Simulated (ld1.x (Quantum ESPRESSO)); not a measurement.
**Rb: generating and testing a TM potential**

Aim: build the potential from the settings below, then test how well it stands in for the atom: other configurations, scattering, ghost states and the plane-wave cutoff that it needs.

Method: ld1.x (Quantum ESPRESSO) 7.5, PBE, scalar-relativistic.

**1. The design**

The settings as typed:

- element: rubidium (Rb, Z = 37)
- type: norm-conserving Troullier–Martins (Kleinman–Bylander form)
- frozen core: [Ar] 3d10 4s2
- valence charge: 7
- reference configuration: 4p6 4d0 5s0.75 5p0 (charge +0.25)
- partial waves: 5s (bound): rc 3.20 bohr; 4d (bound, empty): rc 4.20 bohr; 4p (bound): rc 1.70 bohr
- local potential: the p channel
- core correction: Bessel-smoothed model core inside 1.35 bohr

An earlier all-electron run gives the scale for the radii.

All-electron outer shells of the reference configuration (PBE, scalar-relativistic, ld1.x):

```json
{"shell": "3d", "level (eV)": "-105.25", "outermost node (bohr)": "–", "outermost maximum (bohr)": "0.39"}
{"shell": "4s", "level (eV)": "-33.17", "outermost node (bohr)": "0.62", "outermost maximum (bohr)": "1.25"}
{"shell": "4p", "level (eV)": "-17.23", "outermost node (bohr)": "0.64", "outermost maximum (bohr)": "1.42"}
{"shell": "5s", "level (eV)": "-3.15", "outermost node (bohr)": "1.78", "outermost maximum (bohr)": "4.16"}
{"shell": "5p", "level (eV)": "-1.47", "outermost node (bohr)": "2.19", "outermost maximum (bohr)": "5.84"}
{"shell": "4d", "level (eV)": "-0.73", "outermost node (bohr)": "0.70", "outermost maximum (bohr)": "5.02"}
```

**2. Generating the potential**

Input file Rb.in:

```
 &input
   title='Rb', zed=37., rel=1, dft='PBE', iswitch=3,
   config='[Kr] 4d0 5s0.75 5p0',
   nld=3, rlderiv=4.55, eminld=-3.0, emaxld=5.0, deld=0.02
 /
 &inputp
   pseudotype=2, tm=.true., lloc=1,
   nlcc=.true., new_core_ps=.true., rcore=1.35,
   file_pseudopw='Rb.UPF', file_wfcaegen='ae.wfc', file_wfcncgen='nc.wfc', file_beta='beta', file_chi='chi'
 /
3
5S  1  0   0.75   0.00  3.20  3.20  0.0
4D  3  2   0.00   0.00  4.20  4.20  0.0
4P  2  1   6.00   0.00  1.70  1.70  0.0
 &test
   configts(1)='4p6 4d0 5s0.75 5p0'
 /
```

Command:

```bash
$ ld1.x < Rb.in > Rb.out
```

What the program wrote to Rb.out (without the banner and most projector matrices):

```text
     Program LD1 v.7.5
     --------------------------- All-electron run ----------------------------

     Rb
     scalar relativistic calculation

     atomic number is 37.00
     dft =PBE   lsd =0 sic =0 latt =0  beta=0.20 tr2=1.0E-14
     Exchange-correlation= PBE
                           (   1   4   3   4   0   0   0)
     mesh =1219 r(mesh) = 100.89517 a.u. xmin = -7.00 dx = 0.01250
     1 Ry =  13.60569312 eV, c = 137.03599908

     n l     nl                  e(Ry)          e(Ha)          e(eV)
     1 0     1S 1( 2.00)     -1105.0597      -552.5298    -15035.1028
     2 0     2S 1( 2.00)      -147.6970       -73.8485     -2009.5206
     2 1     2P 1( 6.00)      -130.9399       -65.4699     -1781.5276
     3 0     3S 1( 2.00)       -21.9969       -10.9985      -299.2834
     3 1     3P 1( 6.00)       -16.6223        -8.3112      -226.1580
     4 0     4S 1( 2.00)        -2.4378        -1.2189       -33.1685
     4 1     4P 1( 6.00)        -1.2666        -0.6333       -17.2326
     3 2     3D 1(10.00)        -7.7354        -3.8677      -105.2457
     4 2     4D 1( 0.00)        -0.0540        -0.0270        -0.7349
     5 0     5S 1( 0.75)        -0.2313        -0.1157        -3.1471
     5 1     5P 1( 0.00)        -0.1082        -0.0541        -1.4723

     final scf error:  4.2E-15 reached in  36 iterations

     Etot =   -5962.347943 Ry,   -2981.173972 Ha,  -81121.876411 eV

     Ekin =    6106.428697 Ry,    3053.214348 Ha,   83082.194928 eV
     Encl =  -14365.767342 Ry,   -7182.883671 Ha, -195456.221937 eV
     Eh   =    2498.269955 Ry,    1249.134977 Ha,   33990.694344 eV
     Exc  =    -201.279253 Ry,    -100.639626 Ha,   -2738.543745 eV

     normalization and overlap integrals

     s(1S/1S) =  1.000000  <r> =   0.0403  <r2> =    0.0022  r(max) =   0.0264
     s(2S/2S) =  1.000000  <r> =   0.1778  <r2> =    0.0373  r(max) =   0.1498
     s(2P/2P) =  1.000000  <r> =   0.1551  <r2> =    0.0294  r(max) =   0.1196
     s(3S/3S) =  1.000000  <r> =   0.5105  <r2> =    0.2994  r(max) =   0.4500
     s(3P/3P) =  1.000000  <r> =   0.5187  <r2> =    0.3145  r(max) =   0.4444
     s(4S/4S) =  1.000000  <r> =   1.4553  <r2> =    2.4162  r(max) =   1.2543
     s(4P/4P) =  1.000000  <r> =   1.7248  <r2> =    3.4560  r(max) =   1.4213
     s(3D/3D) =  1.000000  <r> =   0.5253  <r2> =    0.3382  r(max) =   0.3922
     s(4D/4D) =  1.000000  <r> =   6.5789  <r2> =   55.4670  r(max) =   5.0233
     s(5S/5S) =  1.000000  <r> =   5.0012  <r2> =   28.6497  r(max) =   4.1644
     s(5P/5P) =  1.000000  <r> =   6.9811  <r2> =   55.8264  r(max) =   5.8362

     ------------------------ End of All-electron run ------------------------

     --------------------- Generating NC pseudopotential ---------------------

      Generating local pot.: lloc=1, matching radius rcloc =   1.7000

      Computing core charge for nlcc:

       r > 1.35 : true rho core
      Core charge pseudized with two Bessel functions
      Integrated core pseudo-charge :   5.00

      Wfc   5S  rcut= 3.203  Using Troullier-Martins method

      Wfc   4D  rcut= 4.217  Using Troullier-Martins method

     ------------------- End of pseudopotential generation -------------------

     [... the all-electron block is printed once more ...]


     Computing logarithmic derivative in   4.57383
     Computing logarithmic derivative in   4.57383
     Computing the partial wave expansion
     R is outside the sphere for l=    0 j= 0.00
       no projector for channel:   1
     R is outside the sphere for l=    2 j= 0.00

     ---------------------- Testing the pseudopotential ----------------------

     Rb
     scalar relativistic calculation

     atomic number is 37.00   valence charge is  7.00
     dft =PBE   lsd =0 sic =0 latt =0  beta=0.20 tr2=1.0E-14
     mesh =1219 r(mesh) = 100.89517 xmin = -7.00 dx = 0.01250

     n l     nl             e AE (Ry)        e PS (Ry)    De AE-PS (Ry)
     2 1     4P   1( 6.00)       -1.26657       -1.26658        0.00001
     3 2     4D   1( 0.00)       -0.05401       -0.05401       -0.00000
     1 0     5S   1( 0.75)       -0.23131       -0.23131       -0.00000
     3 1     5P   1( 0.00)       -0.10822       -0.10840        0.00019

     eps = 7.0E-15  iter = 16

     Etot =   -5962.347943 Ry,   -2981.173972 Ha,  -81121.876411 eV
     Etotps =   -33.693448 Ry,     -16.846724 Ha,    -458.422709 eV

     Ekin =      11.613758 Ry,       5.806879 Ha,     158.013224 eV
     Encl =     -54.044938 Ry,     -27.022469 Ha,    -735.318847 eV
     Ehrt =      20.938451 Ry,      10.469226 Ha,     284.882145 eV
     Ecxc =     -12.316264 Ry,      -6.158132 Ha,    -167.571314 eV
     (Ecc =      -5.906552 Ry,      -2.953276 Ha,     -80.362734 eV)
     Epseu=       0.115546 Ry,       0.057773 Ha,       1.572084 eV

     ---------------------- End of pseudopotential test ----------------------
```

It took 2.6 s on 1 thread of Intel Xeon 6975P-C, shared host. (Generation and the later configuration tests together.)

All-electron and pseudo partial waves u(r) = r·R(r), from the program's wave files:

| r (bohr) | 4p AE | 4p PS |
| --- | --- | --- |
| 0.210 | -0.0848 | 0.0352 |
| 0.420 | -0.3875 | 0.1384 |
| 0.630 | -0.0233 | 0.3009 |
| 0.840 | 0.4010 | 0.4999 |
| 1.050 | 0.6827 | 0.6893 |
| 1.260 | 0.8167 | 0.8119 |
| 1.470 | 0.8425 | 0.8418 |
| 1.680 | 0.8018 | 0.8018 |
| 1.890 | 0.7266 | 0.7266 |
| 2.100 | 0.6378 | 0.6378 |
| 2.310 | 0.5477 | 0.5477 |
| 2.520 | 0.4633 | 0.4633 |
| 2.730 | 0.3877 | 0.3877 |
| 2.940 | 0.3218 | 0.3218 |
| 3.150 | 0.2655 | 0.2655 |
| 3.360 | 0.2180 | 0.2180 |
| 3.570 | 0.1783 | 0.1783 |
| 3.780 | 0.1454 | 0.1454 |
| 3.990 | 0.1183 | 0.1183 |
| 4.200 | 0.0961 | 0.0961 |
| 4.410 | 0.0779 | 0.0779 |
| 4.620 | 0.0631 | 0.0631 |
| 4.830 | 0.0511 | 0.0511 |
| 5.040 | 0.0413 | 0.0413 |
| 5.250 | 0.0333 | 0.0333 |
| 5.460 | 0.0269 | 0.0269 |

(Continued in part 2 of 2.)
